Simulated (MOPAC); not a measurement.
# PM6-D3H4 run of CH9BSi2 (SMILES B[SiH](C)[SiH3])

What is the vertical ionisation energy of CH9BSi2 at PM6-D3H4? 

The results are computed with MOPAC 23.2.5.

17 further runs of the same task are left out: 1 that didn't finish, 16 set aside as unsound or not needed.

**1. The molecule**

CH9BSi2 has 13 atoms, charge 0, and is taken as a singlet. As SMILES, `B[SiH](C)[SiH3]`. The shape was relaxed beforehand at PM6-D3H4.

Bond lengths: B1–Si2 2.056 Å, Si2–C3 1.868 Å, Si2–Si4 2.157 Å, B1–H5 1.190 Å, B1–H6 1.188 Å, Si2–H7 1.506 Å, C3–H8 1.117 Å, C3–H9 1.119 Å, C3–H10 1.117 Å, Si4–H11 1.511 Å, Si4–H12 1.507 Å, Si4–H13 1.508 Å. Some angles: B1–Si2–C3 114.1°, B1–Si2–Si4 103.6°, C3–Si2–Si4 117.6°, B1–Si2–H7 104.0°, C3–Si2–H7 108.5°, Si4–Si2–H7 108.0°, Si2–B1–H5 119.1°, Si2–B1–H6 122.0°, Si2–C3–H8 111.4°, Si2–C3–H9 108.7°.

**2. The harmonic vibrations at PM6-D3H4**

calc.mop reads:

```
PM6-D3H4 CHARGE=0 THERMO FORCE SINGLET AUX(PRECISION=6) THREADS=1
CH9BSi2 frequencies
B[SiH](C)[SiH3]
B 1.601624 1 1.109334 1 -0.647285 1
Si -0.068799 1 0.411607 1 0.326452 1
C 0.304241 1 -0.735733 1 1.752149 1
Si -1.307902 1 -0.344929 1 -1.268465 1
H 1.473107 1 1.928567 1 -1.500187 1
H 2.689119 1 0.697490 1 -0.404722 1
H -0.719728 1 1.655693 1 0.872299 1
H -0.628515 1 -1.031777 1 2.291500 1
H 0.975786 1 -0.205153 1 2.473710 1
H 0.824332 1 -1.661120 1 1.405461 1
H -1.574131 1 0.794307 1 -2.224106 1
H -0.689964 1 -1.461422 1 -2.070468 1
H -2.650193 1 -0.843053 1 -0.793563 1
```

Command:

```
mopac calc.mop
```

calc.out:

```text
MOPAC v23.2.5
PM6-D3H4 CALCULATION RESULTS
[...]
           Empirical Formula: C H9 B Si2  =    13 atoms
      MOLECULAR POINT GROUP   :   C1
[...]
 DIPOLE           X         Y         Z       TOTAL
 POINT-CHG.    -0.082    -0.842     0.101     0.852
 HYBRID         0.383     1.543     0.098     1.593
 SUM            0.301     0.701     0.199     0.789
          GRADIENT NORM =   0.06449
[...]
          ZERO POINT ENERGY      53.137 KCAL/MOL
[...]
 FREQUENCY            82.73         Si 4 -- H 12         +17.6% (343.9%)      7.7%
[...]
 FREQUENCY            93.70         C  3 -- H 10         +16.8% (327.1%)      3.4%
[...]
 FREQUENCY          2655.90         C  3 -- H 10         +56.0% ( 77.6%)     98.7%
[...]
 FREQUENCY          2824.74         C  3 -- H 10         +35.1% ( 55.7%)     98.2%
[...]
 FREQUENCY          2849.72         B  1 -- H  5         +55.0% ( 73.7%)     96.8%
[...]
 FREQUENCY          2912.69         B  1 -- H  6         +54.2% ( 75.2%)     97.6%
[...]
   TEMP. (K)   PARTITION FUNCTION   H.O.F.    ENTHALPY  HEAT CAPACITY ENTROPY
                                   KCAL/MOL   CAL/MOLE    CAL/K/MOL  CAL/K/MOL
 298.00  VIB.     0.4252D+03                  4032.3204    25.4450    25.5588
         ROT.     0.1520D+06                   888.2803     2.9808    26.6912
         INT.     0.6462D+08                  4920.6007    28.4258    52.2500
         TRA.     0.7989D+27                  1480.4672     4.9680    39.3369
         TOT.                       59.590    6401.0678    33.3938    91.5869
 200.00  VIB.     0.4334D+02                  1889.1405    18.0915    16.9355
         ROT.     0.8357D+05                   596.1613     2.9808    25.5026
[...]
           FORCE CONSTANT IN CARTESIAN COORDINATES (Millidynes/A)
    ATOM   CHEMICAL       X               Y               Z
   NUMBER   SYMBOL  FORCE CONSTANT  FORCE CONSTANT  FORCE CONSTANT
      1       B        4.297096        6.770555        1.385577
      2      Si        3.287782        4.553079        3.267252
      3       C        5.564568        5.477363        5.543478
      4      Si        3.760428        3.407622        3.538366
      5       H        1.349473        3.524037        0.204876
      6       H        1.519731        3.345517        0.210219
      7       H        0.333624        0.726428        1.862889
      8       H        4.083988        0.491043        0.601584
      9       H        0.963265        1.406207        2.783636
     10       H        0.776745        1.428171        2.997509
[...]
 * JOB ENDED NORMALLY *
[...]
```

It took 0.7 s on 1 thread of Arm Neoverse N1, shared host.

**3. The doublet cation: the energy at PM6-D3H4**

ch9bsi2.mop reads:

```
PM6-D3H4 1SCF CHARGE=1 DISP AUX(PRECISION=9) THREADS=1
CH9BSi2 energy

B      1.601624 1     1.109334 1    -0.647285 1
Si    -0.068799 1     0.411607 1     0.326452 1
C      0.304241 1    -0.735733 1     1.752149 1
Si    -1.307902 1    -0.344929 1    -1.268465 1
H      1.473107 1     1.928567 1    -1.500187 1
H      2.689119 1     0.697490 1    -0.404722 1
H     -0.719728 1     1.655693 1     0.872299 1
H     -0.628515 1    -1.031777 1     2.291500 1
H      0.975786 1    -0.205153 1     2.473710 1
H      0.824332 1    -1.661120 1     1.405461 1
H     -1.574131 1     0.794307 1    -2.224106 1
H     -0.689964 1    -1.461422 1    -2.070468 1
H     -2.650193 1    -0.843053 1    -0.793563 1
```

Command:

```
mopac ch9bsi2.mop
```

ch9bsi2.out:

```text
MOPAC v23.2.5
PM6-D3H4 CALCULATION RESULTS
[...]
           Empirical Formula: C H9 B Si2  =    13 atoms
      MOLECULAR POINT GROUP   :   C1
[...]
     SCF FIELD WAS ACHIEVED
[...]
                              SUM =        248.47743 KCAL/MOL = FINAL HEAT OF FORMATION
          TOTAL ENERGY            =       -435.27415 EV
          ELECTRONIC ENERGY       =      -1617.92770 EV
          CORE-CORE REPULSION     =       1182.65355 EV
          COSMO AREA              =        148.09 SQUARE ANGSTROMS
          COSMO VOLUME            =        145.99 CUBIC ANGSTROMS
          IONIZATION POTENTIAL    =         13.401356 EV
          ALPHA SOMO LUMO (EV)    =        -13.401 -5.907
          BETA  SOMO LUMO (EV)    =        -13.811 -8.003
          NO. OF ALPHA ELECTRONS  =         12
          NO. OF BETA  ELECTRONS  =         11
          MOLECULAR WEIGHT        =         88.0631         POINT GROUP:  C1
[...]
                             CARTESIAN COORDINATES
   1    B        1.601624000     1.109334000    -0.647285000
   2   Si       -0.068799000     0.411607000     0.326452000
   3    C        0.304241000    -0.735733000     1.752149000
   4   Si       -1.307902000    -0.344929000    -1.268465000
   5    H        1.473107000     1.928567000    -1.500187000
   6    H        2.689119000     0.697490000    -0.404722000
   7    H       -0.719728000     1.655693000     0.872299000
   8    H       -0.628515000    -1.031777000     2.291500000
   9    H        0.975786000    -0.205153000     2.473710000
  10    H        0.824332000    -1.661120000     1.405461000
  11    H       -1.574131000     0.794307000    -2.224106000
  12    H       -0.689964000    -1.461422000    -2.070468000
  13    H       -2.650193000    -0.843053000    -0.793563000
[...]
              NET ATOMIC CHARGES AND DIPOLE CONTRIBUTIONS
  ATOM NO.   TYPE          CHARGE      No. of ELECS.   s-Pop       p-Pop       d-Pop
    1          B           0.150368        2.8496     1.20542     1.64421
    2         Si           0.617357        3.3826     1.24411     1.65193     0.48661
    3          C          -0.895146        4.8951     1.10010     3.79505
    4         Si           0.406898        3.5931     1.21121     1.95269     0.42921
    5          H           0.046490        0.9535     0.95351
    6          H           0.057026        0.9430     0.94297
    7          H          -0.019716        1.0197     1.01972
    8          H           0.235662        0.7643     0.76434
    9          H           0.234475        0.7655     0.76552
   10          H           0.224314        0.7757     0.77569
   11          H          -0.022184        1.0222     1.02218
   12          H          -0.032096        1.0321     1.03210
[...]
 DIPOLE           X         Y         Z       TOTAL
 POINT-CHG.     0.798     1.675    -1.903     2.657
 HYBRID         0.574    -0.706     1.574     1.818
 SUM            1.371     0.969    -0.329     1.711
[...]
                    (S**2)  =    0.763449
[...]
 * JOB ENDED NORMALLY *
[...]
```

It took 0.06 s on 1 thread of Arm Neoverse N1, shared host.

**4. What came out**

At PM6-D3H4:

```
                                          quantity           value
                run 2, PM6-D3H4: heat of formation   59.6 kcal/mol
       run 2, PM6-D3H4: lowest harmonic wavenumber         83 cm⁻¹
      run 2, PM6-D3H4: highest harmonic wavenumber       2913 cm⁻¹
                run 2, PM6-D3H4: zero-point energy    222.3 kJ/mol
                      doublet cation: total energy    -15.99603 Eh
        doublet cation: HOMO energy (over α and β)       -13.40 eV
        doublet cation: LUMO energy (over α and β)        -8.00 eV
                 doublet cation: dispersion energy    -4.23 kJ/mol
                 doublet cation: heat of formation  248.5 kcal/mol
                              doublet cation: ⟨S²⟩           0.763
vertical ionisation energy (to the doublet cation)        8.191 eV
```

**Reading.** Removing an electron at fixed nuclei costs 8.19 eV (189 kcal/mol). All 33 modes (run 2, PM6-D3H4) are real, so the shape is a minimum at this level.
